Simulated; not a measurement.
# C3H8 (propane): a chain of runs

Wanted: a series of 33 runs (MP2/cc-pVDZ, MP2/pcseg-2, CASCI(2,2)/def2-SVP, CASCI(2,3)/def2-SVP, CASCI(4,4)/def2-SVP, CASCI(4,5)/def2-SVP, CASCI(6,6)/def2-SVP, CASCI(6,7)/def2-SVP, and more) of C3H8 and its partners. 

The results are computed with an electronic-structure code.

### Step 1. The system as given

The species is C3H8 (11 atoms), meant as a singlet with charge 0. SMILES: `CCC`. Geometry: relaxed at PBE0-D4/def2-TZVP.

Bond lengths: C1–C2 1.519 Å, C2–C3 1.519 Å, C1–H4 1.094 Å, C1–H5 1.094 Å, C1–H6 1.093 Å, C2–H7 1.095 Å, C2–H8 1.095 Å, C3–H9 1.093 Å, C3–H10 1.094 Å, C3–H11 1.094 Å. Some angles: C1–C2–C3 112.7°, C1–C2–H7 109.5°, C1–C2–H8 109.5°, C3–C2–H7 109.5°, C3–C2–H8 109.5°, C2–C1–H4 111.1°, C2–C1–H5 111.1°, C2–C1–H6 111.7°, C2–C3–H9 111.7°, C2–C3–H10 111.0°.

### Step 2. Energy and forces at MP2/cc-pVDZ (density fitting with def2-universal-jkfit) (run 1)

File molecule.yaml:

```yaml
basis:
  gaussian: {orbitals: cc-pVDZ, fitting: {mean_field: def2-universal-jkfit}}
crystal:
  periodic: [false, false, false]
  atoms:
    - symbol: C
      position_ang: [-0.832500, 0.724300, -0.658500]
    - symbol: C
      position_ang: [-0.124000, 0.185100, 0.572600]
    - symbol: C
      position_ang: [0.924300, -0.861400, 0.234500]
    - symbol: H
      position_ang: [-1.340400, -0.077400, -1.202300]
    - symbol: H
      position_ang: [-0.122300, 1.189000, -1.348600]
    - symbol: H
      position_ang: [-1.581700, 1.475200, -0.396800]
    - symbol: H
      position_ang: [0.347000, 1.012100, 1.114700]
    - symbol: H
      position_ang: [-0.861000, -0.244700, 1.259400]
    - symbol: H
      position_ang: [1.423000, -1.237800, 1.130800]
    - symbol: H
      position_ang: [1.692700, -0.448800, -0.425700]
    - symbol: H
      position_ang: [0.475000, -1.715700, -0.280200]
accuracy: medium
correlation: {method: mp2}
output: {forces: true, orbitals: {seedname: orbitals}}
```

Run with:

```
$ dft run molecule.yaml --threads 1 --pin off --max-ram 3480MiB --events-out events.jsonl --progress --plain --runs-dir runs
```

Output, shortened:

```text
Warning: RAYON_NUM_THREADS=1 ignored (pool sized by the plan → 1); use --threads N
Functional definition: HF
  name "HF"
[...]
369 factors; integrals over basis functions are off by at most 2.4e-1 eV
[...]
mean field -3218.35720900 eV, -118.2724459500 hartree, gradient 1.7e-6 eV, S^2 0.000000; 0 other end points of the search recorded, 0 dependent functions left out
3 core orbitals not correlated: weight in the atoms' cores, before any rotation towards them, 1.000 or more for the frozen orbitals, at most 0.000 for the correlated occupied ones
reference -3218.35720900 eV, -118.2724459500 hartree; 10, 10 occupied and 69, 69 virtual orbitals, 369 factors
second order -12.10015750 eV of doubles, -0.00000000 eV of singles
[...]
Total energy: -3230.45736650 eV, -118.7171185363 hartree
Atom 0 at    -0.832500     0.724300    -0.658500 Å, force     0.013322    -0.007936     0.011564 eV/Å
Atom 1 at    -0.124000     0.185100     0.572600 Å, force     0.003928    -0.004774    -0.012508 eV/Å
Atom 2 at     0.924300    -0.861400     0.234500 Å, force    -0.013994     0.011979    -0.002218 eV/Å
Atom 3 at    -1.340400    -0.077400    -1.202300 Å, force    -0.164231    -0.273565    -0.168951 eV/Å
Atom 4 at    -0.122300     1.189000    -1.348600 Å, force     0.242875     0.150527    -0.216525 eV/Å
Atom 5 at    -1.581700     1.475200    -0.396800 Å, force    -0.247853     0.248264     0.088104 eV/Å
Atom 6 at     0.347000     1.012100     1.114700 Å, force     0.158035     0.270235     0.168171 eV/Å
Atom 7 at    -0.861000    -0.244700     1.259400 Å, force    -0.242181    -0.145893     0.216712 eV/Å
Atom 8 at     1.423000    -1.237800     1.130800 Å, force     0.163456    -0.123028     0.296246 eV/Å
Atom 9 at     1.692700    -0.448800    -0.425700 Å, force     0.246422     0.148052    -0.214903 eV/Å
Atom 10 at     0.475000    -1.715700    -0.280200 Å, force    -0.159778    -0.273861    -0.165692 eV/Å
Dipole moment:    -0.002711     0.004032     0.012434 e Å
```

Wall time 0.36 s (1 thread of Intel Xeon 6975P-C (Granite Rapids), shared host).

### Step 3. Energy and forces at MP2/cc-pVDZ (run 2)

File in.yaml:

```yaml
crystal:
  periodic: [false, false, false]
  atoms:
    - {symbol: C, position_ang: [-0.832500, 0.724300, -0.658500]}
    - {symbol: C, position_ang: [-0.124000, 0.185100, 0.572600]}
    - {symbol: C, position_ang: [0.924300, -0.861400, 0.234500]}
    - {symbol: H, position_ang: [-1.340400, -0.077400, -1.202300]}
    - {symbol: H, position_ang: [-0.122300, 1.189000, -1.348600]}
    - {symbol: H, position_ang: [-1.581700, 1.475200, -0.396800]}
    - {symbol: H, position_ang: [0.347000, 1.012100, 1.114700]}
    - {symbol: H, position_ang: [-0.861000, -0.244700, 1.259400]}
    - {symbol: H, position_ang: [1.423000, -1.237800, 1.130800]}
    - {symbol: H, position_ang: [1.692700, -0.448800, -0.425700]}
    - {symbol: H, position_ang: [0.475000, -1.715700, -0.280200]}
basis:
  gaussian:
    orbitals: cc-pVDZ
accuracy: medium
output:
  forces: true
  orbitals: {seedname: orbitals}
correlation:
  method: mp2
```

Run with:

```
$ dft run in.yaml --threads 1 --pin off --max-ram 3480MiB --events-out events.jsonl --progress --plain --runs-dir runs
```

Output, shortened:

```text
Warning: RAYON_NUM_THREADS=1 ignored (pool sized by the plan → 1); use --threads N
[... 2 set-up lines as earlier in the session ...]
[...]
737 factors; integrals over basis functions are off by at most 8.7e-4 eV
[...]
mean field -3218.35708469 eV, -118.2724413817 hartree, gradient 1.4e-6 eV, S^2 0.000000; 0 other end points of the search recorded, 0 dependent functions left out
3 core orbitals not correlated: weight in the atoms' cores, before any rotation towards them, 1.000 or more for the frozen orbitals, at most 0.000 for the correlated occupied ones
reference -3218.35708469 eV, -118.2724413817 hartree; 10, 10 occupied and 69, 69 virtual orbitals, 737 factors
second order -12.11044154 eV of doubles, -0.00000000 eV of singles
[...]
Total energy: -3230.46752624 eV, -118.7174918997 hartree
Atom 0 at    -0.832500     0.724300    -0.658500 Å, force     0.014413    -0.008772     0.013414 eV/Å
Atom 1 at    -0.124000     0.185100     0.572600 Å, force     0.004525    -0.005666    -0.015266 eV/Å
Atom 2 at     0.924300    -0.861400     0.234500 Å, force    -0.015590     0.013569    -0.001734 eV/Å
Atom 3 at    -1.340400    -0.077400    -1.202300 Å, force    -0.164958    -0.274981    -0.169806 eV/Å
Atom 4 at    -0.122300     1.189000    -1.348600 Å, force     0.244149     0.151191    -0.217620 eV/Å
Atom 5 at    -1.581700     1.475200    -0.396800 Å, force    -0.249111     0.249543     0.088692 eV/Å
Atom 6 at     0.347000     1.012100     1.114700 Å, force     0.159088     0.271942     0.169129 eV/Å
Atom 7 at    -0.861000    -0.244700     1.259400 Å, force    -0.243717    -0.146880     0.217981 eV/Å
Atom 8 at     1.423000    -1.237800     1.130800 Å, force     0.164236    -0.123591     0.297871 eV/Å
Atom 9 at     1.692700    -0.448800    -0.425700 Å, force     0.247582     0.148819    -0.216055 eV/Å
Atom 10 at     0.475000    -1.715700    -0.280200 Å, force    -0.160617    -0.275174    -0.166606 eV/Å
Dipole moment:    -0.002711     0.004032     0.012436 e Å
```

It took 1 s on 1 thread of Intel Xeon 6975P-C (Granite Rapids), shared host; peak memory 0.15 GiB.

Runs 3 to 18 aren't shown in full; the table further down has their settings and results.

### Step 4. The energy at HF/x2c-SVPall (sfX2C) (run 19)

File job.yaml:

```yaml
basis:
  gaussian:
    orbitals: x2c-SVPall.json
crystal:
  periodic: [false, false, false]
  atoms:
    - {symbol: C, position_ang: [-0.832500, 0.724300, -0.658500]}
    - {symbol: C, position_ang: [-0.124000, 0.185100, 0.572600]}
    - {symbol: C, position_ang: [0.924300, -0.861400, 0.234500]}
    - {symbol: H, position_ang: [-1.340400, -0.077400, -1.202300]}
    - {symbol: H, position_ang: [-0.122300, 1.189000, -1.348600]}
    - {symbol: H, position_ang: [-1.581700, 1.475200, -0.396800]}
    - {symbol: H, position_ang: [0.347000, 1.012100, 1.114700]}
    - {symbol: H, position_ang: [-0.861000, -0.244700, 1.259400]}
    - {symbol: H, position_ang: [1.423000, -1.237800, 1.130800]}
    - {symbol: H, position_ang: [1.692700, -0.448800, -0.425700]}
    - {symbol: H, position_ang: [0.475000, -1.715700, -0.280200]}
magnetization:
  spin_polarized: false
hamiltonian:
  xc: hf
```

The basis set x2c-SVPall is read from a file made from the Basis Set Exchange's data (not shown).

Run with:

```
$ dft run job.yaml --threads 1 --pin off --max-ram 3480MiB --events-out events.jsonl --progress --plain --runs-dir runs
```

Output:

```text
Warning: RAYON_NUM_THREADS=1 ignored (pool sized by the plan → 1); use --threads N
[... 2 set-up lines as earlier in the session ...]
  exchange = exact_x
  correlation = 0
1046 factors; their error is unknown
mean field evaluation 1: about -3214.8832 eV, gradient 2.7e1 eV
mean field evaluation 2: about -3216.7441 eV, gradient 9.9e0 eV
mean field evaluation 4: about -3217.0228 eV, gradient 3.0e-1 eV
mean field evaluation 8: about -3217.0761 eV, gradient 2.3e-1 eV
mean field -3217.07617651 eV, -118.2253688740 hartree, gradient 8.0e-5 eV, S^2 0.000000; 0 other end points of the search recorded, 0 dependent functions left out
reference -3217.07617651 eV, -118.2253688740 hartree; 13, 13 occupied and 69, 69 virtual orbitals, 1046 factors
Total energy: -3217.07617651 eV, -118.2253688740 hartree
Relativity: scalar
```

Wall time 0.24 s (1 thread of Intel Xeon 6975P-C (Granite Rapids), shared host).

Runs 20 to 32 aren't shown in full; the table further down has their settings and results.

### Step 5. The H atom: a single-point energy at UHF/def2-SVP (run 33)

File run.yaml:

```yaml
crystal:
  periodic: [false, false, false]
  atoms:
    - {symbol: H, position_ang: [0.000000, 0.000000, 0.000000]}
basis:
  gaussian: {orbitals: def2-SVP}
magnetization: {spin_polarized: true, initial_magnetization: 1}
hamiltonian: {xc: hf}
```

Run the same way, it converges to -0.49928 Eh (log not shown).

### Step 6. Overview of the runs

| run | level | accuracy | task | partner | energy (Eh) | wall time |
| --- | --- | --- | --- | --- | --- | --- |
| 1 | MP2/cc-pVDZ (density fitting with def2-universal-jkfit) | medium | gradient | base | -118.717119 | 0.36 s |
| 2 | MP2/cc-pVDZ | medium | gradient | base | -118.717492 | 1 s |
| 3 | MP2/cc-pVDZ | high | gradient | base | -118.717494 | 4.2 s |
| 4 | MP2/pcseg-2 (density fitting with def2-universal-jkfit) | medium | gradient | base | -118.841636 | 2.1 s |
| 5 | MP2/pcseg-2 | medium | gradient | base | -118.842717 | 6.6 s |
| 6 | MP2/pcseg-2 | high | gradient | base | -118.842719 | 33 s |
| 7 | CASCI(2,2)/def2-SVP (3 roots) | medium | energy | base | -117.716006 (average) | 0.8 s |
| 8 | CASCI(2,3)/def2-SVP (3 roots) | medium | energy | base | -117.868566 (average) | 0.76 s |
| 9 | CASCI(4,4)/def2-SVP (3 roots) | medium | energy | base | -117.886539 (average) | 0.78 s |
| 10 | CASCI(4,5)/def2-SVP (3 roots) | medium | energy | base | -117.888041 (average) | 0.8 s |
| 11 | CASCI(6,6)/def2-SVP (3 roots) | medium | energy | base | -117.888955 (average) | 0.85 s |
| 12 | CASCI(6,7)/def2-SVP (3 roots) | medium | energy | base | -117.889981 (average) | 0.89 s |
| 13 | CASCI(8,8)/def2-SVP (3 roots) | medium | energy | base | -117.892389 (average) | 0.95 s |
| 14 | CASCI(8,9)/def2-SVP (3 roots) | medium | energy | base | -117.893873 (average) | 1.1 s |
| 15 | CASCI(10,10)/def2-SVP (3 roots) | medium | energy | base | -117.897214 (average) | 1.3 s |
| 16 | CASCI(10,11)/def2-SVP (3 roots) | medium | energy | base | -117.899725 (average) | 2.1 s |
| 17 | HF/x2c-SV(P)all (sfX2C) | medium | energy | base | -118.202613 | 0.26 s |
| 18 | UHF/x2c-SV(P)all (sfX2C) | medium | energy | triplet | -117.832114 | 1.6 s |
| 19 | HF/x2c-SVPall (sfX2C) | medium | energy | base | -118.225369 | 0.24 s |
| 20 | UHF/x2c-SVPall (sfX2C) | medium | energy | triplet | -117.858172 | 3.3 s |
| 21 | HF/x2c-TZVPall (sfX2C) | medium | energy | base | -118.351868 | 0.54 s |
| 22 | UHF/x2c-TZVPall (sfX2C) | medium | energy | triplet | -118.002308 | 11 s |
| 23 | HF/x2c-TZVPPall (sfX2C) | medium | energy | base | -118.354486 | 1 s |
| 24 | UHF/x2c-TZVPPall (sfX2C) | medium | energy | triplet | -118.004820 | 24 s |
| 25 | MP2/def2-SVP | medium | energy | base | -118.627024 | 0.46 s |
| 26 | UMP2/def2-SVP | medium | energy | atoms | -37.695318 | 0.06 s |
| 27 | UHF/def2-SVP | medium | energy | atoms | -0.499278 | 0.04 s |
| 28 | CCSD/def2-SVP | medium | energy | base | -118.675811 | 1.9 s |
| 29 | UCCSD/def2-SVP | medium | energy | atoms | -37.714396 | 0.12 s |
| 30 | UHF/def2-SVP | medium | energy | atoms | -0.499278 | 0.04 s |
| 31 | CCSD(T)/def2-SVP | medium | energy | base | -118.688953 | 2.6 s |
| 32 | UCCSD(T)/def2-SVP | medium | energy | atoms | -37.715406 | 0.14 s |
| 33 | UHF/def2-SVP | medium | energy | atoms | -0.499278 | 0.04 s |

Convergence of the lowest excitation energy within this active space of singlet C3H8 with the active orbitals, against the last point:

| active orbitals | from the last (eV) | wall time |
| --- | --- | --- |
| (2,2) | +0.4093 | 0.8 s |
| (2,3) | +0.4095 | 0.76 s |
| (4,4) | +0.4043 | 0.78 s |
| (4,5) | +0.3408 | 0.8 s |
| (6,6) | +0.3314 | 0.85 s |
| (6,7) | +0.3052 | 0.89 s |
| (8,8) | +0.1441 | 0.95 s |
| (8,9) | +0.0770 | 1.1 s |
| (10,10) | +0.0539 | 1.3 s |
| (10,11) | +0.0000 | 2.1 s |

### Step 7. What came out

```
                                                         quantity        value
                                     H atom, run 33: total energy  -0.49928 Eh
                                             H atom, run 33: ⟨S²⟩        0.750
vertical energy of the triplet above the singlet, HF/x2c-SV(P)all    10.082 eV
  vertical energy of the triplet above the singlet, HF/x2c-SVPall     9.992 eV
 vertical energy of the triplet above the singlet, HF/x2c-TZVPall     9.512 eV
vertical energy of the triplet above the singlet, HF/x2c-TZVPPall     9.515 eV
```

For the lowest excitation energy within this active space of singlet C3H8 to stay within 0.1 eV of the last point, (8,9) is the first point of the series from which all later ones do (1.1 s against 2.1 s). Rows marked as averages are means over several states, not the energy of one. All runs together took 1.7 min, the longest 33 s.
